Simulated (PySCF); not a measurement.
# C8H10O (phenetole): levels of theory compared

We compute a comparison of 5 runs (BLYP/def2-SVP, PBE/def2-SVP, SVWN5/def2-SVP, TPSS/def2-SVP, revPBE/def2-SVP) of C8H10O (phenetole). The job is set up through a Python script.

The results are computed with PySCF 2.14.0.

**1. The system as given**

C8H10O has 19 atoms, charge 0, and is taken as a singlet. SMILES: `CCOc1ccccc1`. Geometry: relaxed at PBE0-D4/def2-TZVP. This is one conformer, not always the lowest.

Some bond lengths: C1–C2 1.513 Å, C2–O3 1.415 Å, O3–C4 1.353 Å, C4–C5 1.392 Å, C5–C6 1.389 Å, C6–C7 1.384 Å, C7–C8 1.390 Å, C4–C9 1.394 Å, C8–C9 1.381 Å, C1–H10 1.093 Å, C1–H11 1.091 Å, C1–H12 1.092 Å, C2–H13 1.092 Å, C2–H14 1.096 Å, C5–H15 1.082 Å, C6–H16 1.084 Å. Some angles: C1–C2–O3 112.6°, C2–O3–C4 119.3°, O3–C4–C5 124.9°, O3–C4–C9 115.6°, C5–C4–C9 119.5°, C4–C5–C6 119.6°, C5–C6–C7 121.1°, C6–C7–C8 119.0°, C7–C8–C9 120.6°, C4–C9–C8 120.2°.

**2. A single-point energy at BLYP/def2-SVP (run 1)**

input.xyz

```xyz
19

C     -2.119050    -0.715200     1.602410
C     -1.989710     0.582080     0.834910
O     -1.429090     0.399310    -0.451680
C     -0.091040     0.238250    -0.574450
C      0.820730     0.318590     0.473850
C      2.176590     0.156510     0.217840
C      2.637260    -0.087850    -1.063640
C      1.720510    -0.169350    -2.105070
C      0.369600    -0.009130    -1.866770
H     -2.598300    -0.531910     2.567240
H     -1.147040    -1.175660     1.785950
H     -2.731680    -1.425120     1.043710
H     -2.976300     1.009520     0.646470
H     -1.415670     1.327840     1.396220
H      0.492840     0.503810     1.487760
H      2.877350     0.221330     1.042810
H      3.696310    -0.215110    -1.251850
H      2.062410    -0.359930    -3.116210
H     -0.355700    -0.067990    -2.669500
```

run.py

```python
from pyscf import gto, dft

mol = gto.Mole()
mol.atom = 'input.xyz'
mol.max_memory = 1860
mol.verbose = 4
mol.charge = 0
mol.basis = 'def2-svp'
mol.spin = 0
mol.build()

ks = dft.RKS(mol, xc='blyp')
ks.conv_tol = 1e-10
ks.grids.level = 5
ks.kernel()
if not ks.converged:
    ks = ks.newton().run(ks.mo_coeff, ks.mo_occ)

e_final = ks.e_tot
print('Final energy', e_final)
```

Started as:

```bash
$ OMP_NUM_THREADS=1 python run.py
```

The program printed:

```text
PySCF version 2.14.0

[... 95 lines left out ...]
converged SCF energy = -385.627581194028
Final energy -385.6275811940285
```

Run time: 94 s. Hardware: 1 thread of Intel Xeon at 2.70GHz, shared host; peak memory 1.6 GiB.

**3. The energy at PBE/def2-SVP (run 2)**

calc.py

```python
from pyscf import gto, dft

mol = gto.M(
    atom='''
C     -4.004424    -1.351532     3.028116
C     -3.760007     1.099972     1.577751
O     -2.700589     0.754587    -0.853551
C     -0.172041     0.450227    -1.085553
C      1.550955     0.602048     0.895447
C      4.113159     0.295761     0.411658
C      4.983699    -0.166012    -2.009988
C      3.251293    -0.320025    -3.978006
C      0.698443    -0.017253    -3.527684
H     -4.910075    -1.005164     4.851380
H     -2.167591    -2.221675     3.374956
H     -5.162127    -2.693086     1.972326
H     -5.624392     1.907716     1.221651
H     -2.675229     2.509254     2.638473
H      0.931333     0.952063     2.811459
H      5.437403     0.418253     1.970625
H      6.985014    -0.406499    -2.365654
H      3.897390    -0.680169    -5.888783
H     -0.672176    -0.128482    -5.044624
''',
    charge=0,
    unit='bohr',
    verbose=4,
    basis='def2-svp',
    spin=0,
    max_memory=1860,
)

ks = dft.RKS(mol)
ks.xc = 'pbe'
ks.conv_tol = 1e-10
ks.grids.level = 5
ks.kernel()
if not ks.converged:
    ks = ks.newton().run(ks.mo_coeff, ks.mo_occ)

e_tot = ks.e_tot
print('E(%s) = %.9f' % ('PBE', e_tot))
```

Started as:

```bash
$ OMP_NUM_THREADS=1 python calc.py
```

The program printed:

```text
PySCF version 2.14.0

[... 96 lines left out ...]
converged SCF energy = -385.312977365379
E(PBE) = -385.312977365
```

Run time: 93 s. Hardware: 1 thread of Intel Xeon at 2.70GHz, shared host; peak memory 1.6 GiB.

Runs 3 to 4 aren't shown in full; the table further down has their settings and results.

**4. The energy at revPBE/def2-SVP (run 5)**

mol.xyz

```xyz
19

C     -2.119050    -0.715200     1.602410
C     -1.989710     0.582080     0.834910
O     -1.429090     0.399310    -0.451680
C     -0.091040     0.238250    -0.574450
C      0.820730     0.318590     0.473850
C      2.176590     0.156510     0.217840
C      2.637260    -0.087850    -1.063640
C      1.720510    -0.169350    -2.105070
C      0.369600    -0.009130    -1.866770
H     -2.598300    -0.531910     2.567240
H     -1.147040    -1.175660     1.785950
H     -2.731680    -1.425120     1.043710
H     -2.976300     1.009520     0.646470
H     -1.415670     1.327840     1.396220
H      0.492840     0.503810     1.487760
H      2.877350     0.221330     1.042810
H      3.696310    -0.215110    -1.251850
H      2.062410    -0.359930    -3.116210
H     -0.355700    -0.067990    -2.669500
```

run.py

```python
from pyscf import gto, dft

mol = gto.Mole()
mol.atom = 'mol.xyz'
mol.basis = 'def2-svp'
mol.verbose = 3
mol.max_memory = 1860
mol.spin = 0
mol.build()

calc0 = dft.RKS(mol)
calc0.xc = 'revpbe'
calc0.conv_tol = 1e-10
calc0.grids.level = 5
calc0.kernel()
if not calc0.converged:
    calc0 = calc0.newton().run(calc0.mo_coeff, calc0.mo_occ)

energy = calc0.e_tot
print('E(%s) = %.9f' % ('REVPBE', energy))
```

Started as:

```bash
$ OMP_NUM_THREADS=1 python run.py
```

The program printed:

```text
converged SCF energy = -385.693159122652
E(REVPBE) = -385.693159123
```

Wall time 92 s (1 thread of Intel Xeon at 2.70GHz, shared host); peak memory 1.6 GiB.

**5. Overview of the runs**

```tsv
run	level	energy (Eh)	dipole moment (D)	HOMO energy (eV)	LUMO energy (eV)	wall time
1	BLYP/def2-SVP	-385.627581	1.47	-4.98	-0.67	94 s
2	PBE/def2-SVP	-385.312977	1.50	-5.19	-0.87	93 s
3	SVWN5/def2-SVP	-382.402267	1.52	-5.36	-1.09	55 s
4	TPSS/def2-SVP	-385.879524	1.49	-5.19	-0.71	2.7 min
5	revPBE/def2-SVP	-385.693159	1.50	-5.13	-0.80	92 s
```

**6. What came out**

| quantity | value |
| --- | --- |
| run 5: total energy | -385.69316 Eh |
| run 5: dipole moment | 1.50 D |
| run 5: HOMO energy | -5.13 eV |
| run 5: LUMO energy | -0.80 eV |
| run 5: HOMO–LUMO gap | 4.34 eV |

The dipole moment (its size) runs from 1.47 D (BLYP/def2-SVP) to 1.52 D (SVWN5/def2-SVP). The HOMO–LUMO gap runs from 4.27 eV (SVWN5/def2-SVP) to 4.48 eV (TPSS/def2-SVP). Totals of different functionals can't be ranked against each other. All runs together took 8.3 min, the longest 2.7 min.
